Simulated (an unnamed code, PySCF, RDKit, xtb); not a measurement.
# Solving CH3GeN, step by step, part 2 of 2

Task: start from the formula CH3GeN, draw up candidate structures, narrow them down in stages, and characterise the one that lies lowest at 298.15 K.

xtb, the unnamed code and PySCF; isolated molecules. The steps go on from the part before.

**12. Density, orbitals and dipole (PBE0/def2-TZVPD)**

input.yaml reads:

```yaml
crystal:
  periodic: [false, false, false]
  atoms:
    - {symbol: C, position_ang: [1.182272, -0.741813, 2.401413]}
    - {symbol: Ge, position_ang: [-0.050271, -3.259941, 3.626730]}
    - {symbol: "N", position_ang: [0.614638, -1.901597, 2.965758]}
    - {symbol: H, position_ang: [0.628093, -0.416181, 1.512748]}
    - {symbol: H, position_ang: [1.180966, 0.092216, 3.113641]}
    - {symbol: H, position_ang: [2.221912, -0.912185, 2.096472]}
basis:
  gaussian: {orbitals: def2-TZVPD}
hamiltonian: {xc: {name: PBE0}}
output: {forces: true, orbitals: {seedname: orbitals}}
```

Started as:

```bash
$ dft run input.yaml --threads 2 --pin off --max-ram 4350MiB --events-out events.jsonl --progress --plain --runs-dir runs
```

The program printed, shortened:

```text
Warning: RAYON_NUM_THREADS=2 ignored (pool sized by the plan → 2); use --threads N
Functional definition: PBE0
  name "PBE0"
[...]
932 factors; their error is unknown
[...]
mean field -59084.18793061 eV, -2171.3038577489 hartree, gradient 7.0e-5 eV, S^2 0.000000; 0 other end points of the search recorded, 0 dependent functions left out
[...]
reference -59084.18795909 eV, -2171.3038587954 hartree; 24, 24 occupied and 131, 131 virtual orbitals, 932 factors
Total energy: -59084.18795909 eV, -2171.3038587954 hartree
Atom 0 at     1.182272    -0.741813     2.401413 Å, force     0.006923     0.014637    -0.007082 eV/Å
Atom 1 at    -0.050271    -3.259941     3.626730 Å, force    -0.007406    -0.015219     0.007400 eV/Å
Atom 2 at     0.614638    -1.901597     2.965758 Å, force    -0.000336    -0.000646     0.000313 eV/Å
Atom 3 at     0.628093    -0.416181     1.512748 Å, force     0.000709     0.000423     0.000242 eV/Å
Atom 4 at     1.180966     0.092216     3.113641 Å, force     0.000369     0.000101    -0.000757 eV/Å
Atom 5 at     2.221912    -0.912185     2.096472 Å, force    -0.000259     0.000703    -0.000116 eV/Å
Dipole moment:    -0.005962    -0.012127     0.005905 e Å
```

It took 2.4 s on 2 threads of Arm Neoverse V2, shared host.

**13. Frequencies after a tight-binding relaxation (GFN2-xTB)**

start.xyz reads:

```xyz
6
c902a
C      1.182272    -0.741813     2.401413
Ge    -0.050271    -3.259941     3.626730
N      0.614638    -1.901597     2.965758
H      0.628093    -0.416181     1.512748
H      1.180966     0.092216     3.113641
H      2.221912    -0.912185     2.096472
```

Started as:

```bash
$ xtb start.xyz --gfn 2 --ohess tight
```

The program printed, shortened:

```text
* xtb version 6.7.1
[...]
          :  # basis functions                  21          :
[...]
          :  # electrons                        16          :
[...]
          :  Hamiltonian                  GFN2-xTB          :
[...]
          :  net charge                          0          :
          :  unpaired electrons                  0          :
[...]
   *** convergence criteria satisfied after 14 iterations ***
[...]
   *** GEOMETRY OPTIMIZATION CONVERGED AFTER 5 ITERATIONS ***
[...]
   *** convergence criteria satisfied after 3 iterations ***
[...]
         ::                     SUMMARY                     ::
         :::::::::::::::::::::::::::::::::::::::::::::::::::::
         :: total energy              -8.530149025150 Eh    ::
         :: gradient norm              0.000487598008 Eh/a0 ::
         :: HOMO-LUMO gap              3.958720755049 eV    ::
         ::.................................................::
         :: SCC energy                -8.624737472573 Eh    ::
         :: -> isotropic ES            0.004014840995 Eh    ::
         :: -> anisotropic ES          0.005368549585 Eh    ::
         :: -> anisotropic XC          0.004707759698 Eh    ::
         :: -> dispersion             -0.002644093787 Eh    ::
         :: repulsion energy           0.094588447422 Eh    ::
         :: add. restraining           0.000000000000 Eh    ::
         :: total charge              -0.000000000000 e     ::
         :::::::::::::::::::::::::::::::::::::::::::::::::::::
[...]
         8        2.0000           -0.3585838              -9.7576 (HOMO)
         9                         -0.2131034              -5.7988 (LUMO)
[...]
     #   Z          covCN         q      C6AA      α(0)
     1   6          3.685    -0.012    20.993     6.559
     2  32          0.841     0.217   282.986    35.985
     3   7          1.745    -0.309    28.798     7.943
     4   1          0.924     0.035     2.520     2.483
     5   1          0.924     0.035     2.520     2.483
     6   1          0.924     0.035     2.520     2.483
[...]
          | TOTAL ENERGY               -8.530149025152 Eh   |
          | TOTAL ENTHALPY             -8.484463704603 Eh   |
          | TOTAL FREE ENERGY          -8.515093084716 Eh   |
          | GRADIENT NORM               0.000487474742 Eh/α |
[...]
```

**14. Electronic excitations (TD-B3LYP/def2-SVPD)**

An in-house driver calls PySCF's response routines at TD-B3LYP/def2-SVPD; it has no typed input.

The program printed:

```text
coarse grid: 25136 points
cycle   1  E = -2171.2567175912  dE = -3.973e-01  |g| = 7.027e-01  |ddm| = 3.774e+00
cycle   2  E = -2169.8567864593  dE =  1.400e+00  |g| = 2.178e+00  |ddm| = 2.912e+00
cycle   3  E = -2171.3533249158  dE = -1.497e+00  |g| = 2.582e-01  |ddm| = 2.298e+00
cycle   4  E = -2171.3694631645  dE = -1.614e-02  |g| = 8.443e-02  |ddm| = 3.463e-01
cycle   5  E = -2171.3703473815  dE = -8.842e-04  |g| = 1.850e-02  |ddm| = 1.097e-01
cycle   6  E = -2171.3704649802  dE = -1.176e-04  |g| = 5.147e-03  |ddm| = 3.725e-02
cycle   7  E = -2171.3704706390  dE = -5.659e-06  |g| = 1.905e-03  |ddm| = 5.417e-03
final grid: 51360 points
cycle   8  E = -2171.3704007726  dE =  8.359e-06  |g| = 5.982e-03  |ddm| = 6.968e-03
cycle   9  E = -2171.3703072450  dE =  9.353e-05  |g| = 2.001e-02  |ddm| = 2.090e-02
cycle  10  E = -2171.3704100508  dE = -1.028e-04  |g| = 5.092e-04  |ddm| = 1.625e-02
cycle  11  E = -2171.3704100941  dE = -4.333e-08  |g| = 1.981e-05  |ddm| = 5.549e-04
cycle  12  E = -2171.3704100942  dE = -1.214e-10  |g| = 7.152e-06  |ddm| = 5.362e-05
converged SCF energy = -2171.3704100942

Static polarisability (au): isotropic 53.987, principal 41.788 41.788 78.384

Singlet excitations
state   eV       nm        f      main configurations
  1   3.9935    310.5   0.00000   H->L 0.49, H-1->L+1 0.49
  2   4.2555    291.4   0.00044   H->L+1 0.50, H-1->L 0.50
  3   4.2555    291.4   0.00044   H-1->L+1 0.50, H->L 0.50
  4   6.3890    194.1   0.00332   H->L+2 0.85, H-1->L+2 0.09
  5   6.3891    194.1   0.00332   H-1->L+2 0.85, H->L+2 0.09
  6   6.4272    192.9   0.53845   H-1->L 0.45, H->L+1 0.45
  7   6.6050    187.7   0.09740   H-2->L+1 0.48, H-2->L 0.40
  8   6.6050    187.7   0.09740   H-2->L 0.48, H-2->L+1 0.40

Triplet excitations (Tamm-Dancoff, eV): 3.1863 3.5165 3.5165
```

The roots found:

```csv
excited state,energy (eV),strength
1,3.994,0.0000
2,4.255,0.0004
3,4.255,0.0004
4,6.389,0.0033
5,6.389,0.0033
6,6.427,0.5384
7,6.605,0.0974
8,6.605,0.0974
```

**15. NMR shieldings (GIAO PBE0/pcSseg-1)**

An in-house driver calls PySCF's response routines at GIAO PBE0/pcSseg-1; it has no typed input.

The program printed:

```text
coarse grid: 25136 points
cycle   1  E = -2170.9169660635  dE = -4.633e-01  |g| = 9.754e-01  |ddm| = 2.311e+00
cycle   2  E = -2169.8094816523  dE =  1.107e+00  |g| = 2.140e+00  |ddm| = 1.898e+00
cycle   3  E = -2170.9448409350  dE = -1.135e+00  |g| = 6.087e-01  |ddm| = 1.814e+00
cycle   4  E = -2171.0366187047  dE = -9.178e-02  |g| = 6.875e-02  |ddm| = 4.049e-01
cycle   5  E = -2171.0373972100  dE = -7.785e-04  |g| = 2.450e-02  |ddm| = 1.069e-01
cycle   6  E = -2171.0375441235  dE = -1.469e-04  |g| = 6.986e-03  |ddm| = 2.918e-02
cycle   7  E = -2171.0375542891  dE = -1.017e-05  |g| = 2.085e-03  |ddm| = 4.023e-03
cycle   8  E = -2171.0375553235  dE = -1.034e-06  |g| = 5.965e-04  |ddm| = 1.314e-03
final grid: 51360 points
cycle   9  E = -2171.0375233726  dE =  5.594e-07  |g| = 1.644e-03  |ddm| = 1.475e-03
cycle  10  E = -2171.0375181953  dE =  5.177e-06  |g| = 4.898e-03  |ddm| = 4.267e-03
cycle  11  E = -2171.0375240147  dE = -5.819e-06  |g| = 1.015e-04  |ddm| = 3.222e-03
cycle  12  E = -2171.0375240165  dE = -1.761e-09  |g| = 6.935e-06  |ddm| = 6.512e-05
cycle  13  E = -2171.0375240165  dE = -2.183e-11  |g| = 9.519e-07  |ddm| = 8.868e-06
converged SCF energy = -2171.0375240165

GIAO shielding tensors (ppm)
atom      isotropic    diamagn.    paramagn.     s11        s22        s33       span
  0 C      143.991     245.857    -101.866    118.909    118.909    194.154     75.245
  1 Ge    1500.191    2759.462   -1259.271    929.851    929.853   2640.869   1711.019
  2 N       20.893     325.512    -304.619   -157.502   -157.495    377.676    535.177
  3 H       27.740      32.031      -4.291     23.117     25.604     34.498     11.380
  4 H       27.740      26.866       0.874     23.118     25.604     34.498     11.381
  5 H       27.740      27.451       0.289     23.118     25.604     34.498     11.380
```

Isotropic shieldings (absolute, not shifts):

```csv
atoms,shielding (ppm)
C1,144.0
Ge2,1500.2
N3,20.9
H4,27.74
H5,27.74
H6,27.74
```

**16. The cation at the same geometry (PBE0/def2-TZVPD)**

Changes to input.yaml since step 12:

```diff
@@ -11,3 +11,4 @@
   gaussian: {orbitals: def2-TZVPD}
+total_charge: 1
+magnetization: {spin_polarized: true, initial_magnetization: 1}
 hamiltonian: {xc: {name: PBE0}}
-output: {forces: true, orbitals: {seedname: orbitals}}
```

Started as:

```bash
$ dft run input.yaml --threads 2 --pin off --max-ram 4350MiB --events-out events.jsonl --progress --plain --runs-dir runs
```

The program printed:

```text
Warning: RAYON_NUM_THREADS=2 ignored (pool sized by the plan → 2); use --threads N
[... 2 set-up lines as earlier in the session ...]
  parameter a = 0.25
  parameter kappa = 0.804
  parameter beta = 0.06672455060314922
  exchange = (1 - a)*pbe_x(kappa = kappa, mu = beta*pi^2/3) + a*exact_x
  correlation = pbe_c(beta = beta)
932 factors; their error is unknown
mean field evaluation 1: about -59040.2118 eV, gradient 8.2e1 eV
mean field evaluation 2: about -58847.8765 eV, gradient 1.7e2 eV
mean field evaluation 4: about -59069.6954 eV, gradient 3.0e1 eV
mean field evaluation 8: about -59074.9428 eV, gradient 1.2e0 eV
mean field evaluation 16: about -59075.1805 eV, gradient 3.3e-3 eV
mean field evaluation 32: about -59075.1700 eV, gradient 1.4e0 eV
mean field evaluation 64: about -59075.1805 eV, gradient 1.3e-3 eV
mean field -59075.18053670 eV, -2170.9728421280 hartree, gradient 1.7e-6 eV, S^2 0.757177; 2 other end points of the search recorded, 0 dependent functions left out
reference -59075.18056267 eV, -2170.9728430824 hartree; 24, 23 occupied and 131, 132 virtual orbitals, 932 factors
Total energy: -59075.18056267 eV, -2170.9728430824 hartree
```

It took 69 s on 2 threads of Arm Neoverse V2, shared host; peak memory 0.57 GiB.

Difference from the parent: 9.01 eV.

**17. The anion at the same geometry (PBE0/def2-TZVPD)**

input.yaml reads:

```yaml
crystal:
  periodic: [false, false, false]
  atoms:
    - {symbol: C, position_ang: [1.182272, -0.741813, 2.401413]}
    - {symbol: Ge, position_ang: [-0.050271, -3.259941, 3.626730]}
    - {symbol: N, position_ang: [0.614638, -1.901597, 2.965758]}
    - {symbol: H, position_ang: [0.628093, -0.416181, 1.512748]}
    - {symbol: H, position_ang: [1.180966, 0.092216, 3.113641]}
    - {symbol: H, position_ang: [2.221912, -0.912185, 2.096472]}
basis:
  gaussian:
    orbitals: def2-TZVPD
total_charge: -1
magnetization:
  spin_polarized: true
  initial_magnetization: 1
hamiltonian:
  xc: pbe0
scf:
  lower_state_search: off
```

Started as:

```bash
$ dft run input.yaml --threads 2 --pin off --max-ram 4350MiB --events-out events.jsonl --progress --plain --runs-dir runs
```

The program printed, shortened:

```text
Warning: RAYON_NUM_THREADS=2 ignored (pool sized by the plan → 2); use --threads N
[... 2 set-up lines as earlier in the session ...]
[...]
932 factors; their error is unknown
[...]
mean field -59083.51655753 eV, -2171.2791852435 hartree, gradient 1.9e-6 eV, S^2 0.755048; 0 other end points of the search recorded, 0 dependent functions left out
reference -59083.51658942 eV, -2171.2791864151 hartree; 25, 24 occupied and 130, 131 virtual orbitals, 932 factors
Total energy: -59083.51658942 eV, -2171.2791864151 hartree
Checks for a lower state left out: stability, starts, cluster_reference, orbital_swaps, neighbouring_geometries, increment
```

Run time: 14 s. Hardware: 2 threads of Arm Neoverse V2, shared host; peak memory 0.57 GiB.

Parent less the species with the added electron: -0.67 eV. The extra electron isn't bound at this geometry, so the number measures the basis, not the molecule.

**18. The triplet at the same geometry (PBE0/def2-TZVPD)**

Changes to input.yaml since step 17:

```diff
@@ -12,9 +12,6 @@
     orbitals: def2-TZVPD
-total_charge: -1
 magnetization:
   spin_polarized: true
-  initial_magnetization: 1
+  initial_magnetization: 2
 hamiltonian:
   xc: pbe0
-scf:
-  lower_state_search: off
```

Started as:

```bash
$ dft run input.yaml --threads 2 --pin off --max-ram 4350MiB --events-out events.jsonl --progress --plain --runs-dir runs
```

The program printed, shortened:

```text
Warning: RAYON_NUM_THREADS=2 ignored (pool sized by the plan → 2); use --threads N
[... 2 set-up lines as earlier in the session ...]
[...]
932 factors; their error is unknown
[...]
mean field -59080.97774452 eV, -2171.1858855861 hartree, gradient 1.7e-6 eV, S^2 2.011003; 8 other end points of the search recorded, 0 dependent functions left out
reference -59080.97777450 eV, -2171.1858866880 hartree; 25, 23 occupied and 130, 132 virtual orbitals, 932 factors
Total energy: -59080.97777450 eV, -2171.1858866880 hartree
```

Wall time 68 s (2 threads of Arm Neoverse V2, shared host); peak memory 0.59 GiB.

It lies 3.21 eV above the singlet.

**19. Stability of the closed-shell solution (PBE0/def2-SVP)**

job.py reads:

```python
# C[N+]#[Ge-]
from pyscf import gto, dft

mol = gto.Mole()
mol.atom = '''
C    1.182272  -0.741813   2.401413
Ge  -0.050271  -3.259941   3.626730
N    0.614638  -1.901597   2.965758
H    0.628093  -0.416181   1.512748
H    1.180966   0.092216   3.113641
H    2.221912  -0.912185   2.096472
'''
mol.charge = 0
mol.verbose = 3
mol.basis = 'def2-svp'
mol.max_memory = 3100
mol.build()

mf = dft.RKS(mol, xc='pbe0')
mf = mf.density_fit(auxbasis='def2-universal-jkfit')
mf.max_cycle = 100
mf.grids.level = 3
mf.kernel()
if not mf.converged:
    mf = mf.newton().run(mf.mo_coeff, mf.mo_occ)

e_final = mf.e_tot
print('Final energy', e_final)
mo_i, mo_e, stable_i, stable_e = mf.stability(internal=True, external=True, return_status=True)
print('stable: internal', stable_i, 'external', stable_e)
```

Started as:

```bash
$ OMP_NUM_THREADS=2 python job.py
```

The program printed:

```text
converged SCF energy = -2170.93730741835
Final energy -2170.937307418346
<class 'pyscf.df.df_jk.DFRKS'> wavefunction is stable in the internal stability analysis
<class 'pyscf.df.df_jk.DFRKS'> wavefunction is stable in the real -> complex stability analysis
<class 'pyscf.df.df_jk.DFRKS'> wavefunction is stable in the RHF/RKS -> UHF/UKS stability analysis
stable: internal True external True
```

**20. Summary of results**

The summary covers parts 1 to 2.

```
                                                    quantity                                                                    value
                                      lowest structure found                                             [CH3][N][Ge] ‡, singlet, C3v
                                               next finalist                      [CH2][N][GeH] ‡, singlet, 14.3 kcal/mol higher in G
                   share at equilibrium, among the finalists                                                                  100.0 %
                                                      funnel  40 starts, 22 minima at GFN2-xTB, 8 screening runs, 3 relaxed, 3 ranked
harmonic wavenumbers, lowest and highest (PBE0-D4/def2-TZVP)                                                        218 and 3058 cm⁻¹
                         rotational constants, same geometry                                                       5.348, 0.1206 cm⁻¹
                             dipole moment (PBE0/def2-TZVPD)                                                                   0.07 D
                               HOMO energy (PBE0/def2-TZVPD)                                                                 -7.03 eV
                               LUMO energy (PBE0/def2-TZVPD)                                                                 -1.15 eV
                             HOMO–LUMO gap (PBE0/def2-TZVPD)                                                                  5.88 eV
                      lowest excitation (TD-B3LYP/def2-SVPD)                                                      3.99 eV (f = 0.000)
         lowest triplet excitation, same level, Tamm-Dancoff                                                                  3.19 eV
                                  vertical ionisation energy                                                                  9.01 eV
                                  vertical electron affinity                       -0.67 eV (unbound: the value depends on the basis)
                               vertical triplet less singlet                                                                 +3.21 eV
```

`[CH3][N][Ge]` ‡ comes out lowest. Among the finalists first place is clear (14.3 kcal/mol); structures outside the list aren't covered. GFN2-xTB, HF/STO-3G, r2SCAN-D4/def2-SVP, PBE0-D4/def2-TZVP, HF/def2-TZVPP and MP2/def2-TZVPP already put its bonding pattern lowest among the structures in one piece. The search is not exhaustive (a finite list of starts, one conformer a finalist), so a lower isomer can't be ruled out. Patterns outside the rules of the enumeration were met only by chance.

‡ marks the bonded skeleton alone, with all bonds drawn single: no Lewis structure was assigned that passes a check against the bond lengths.
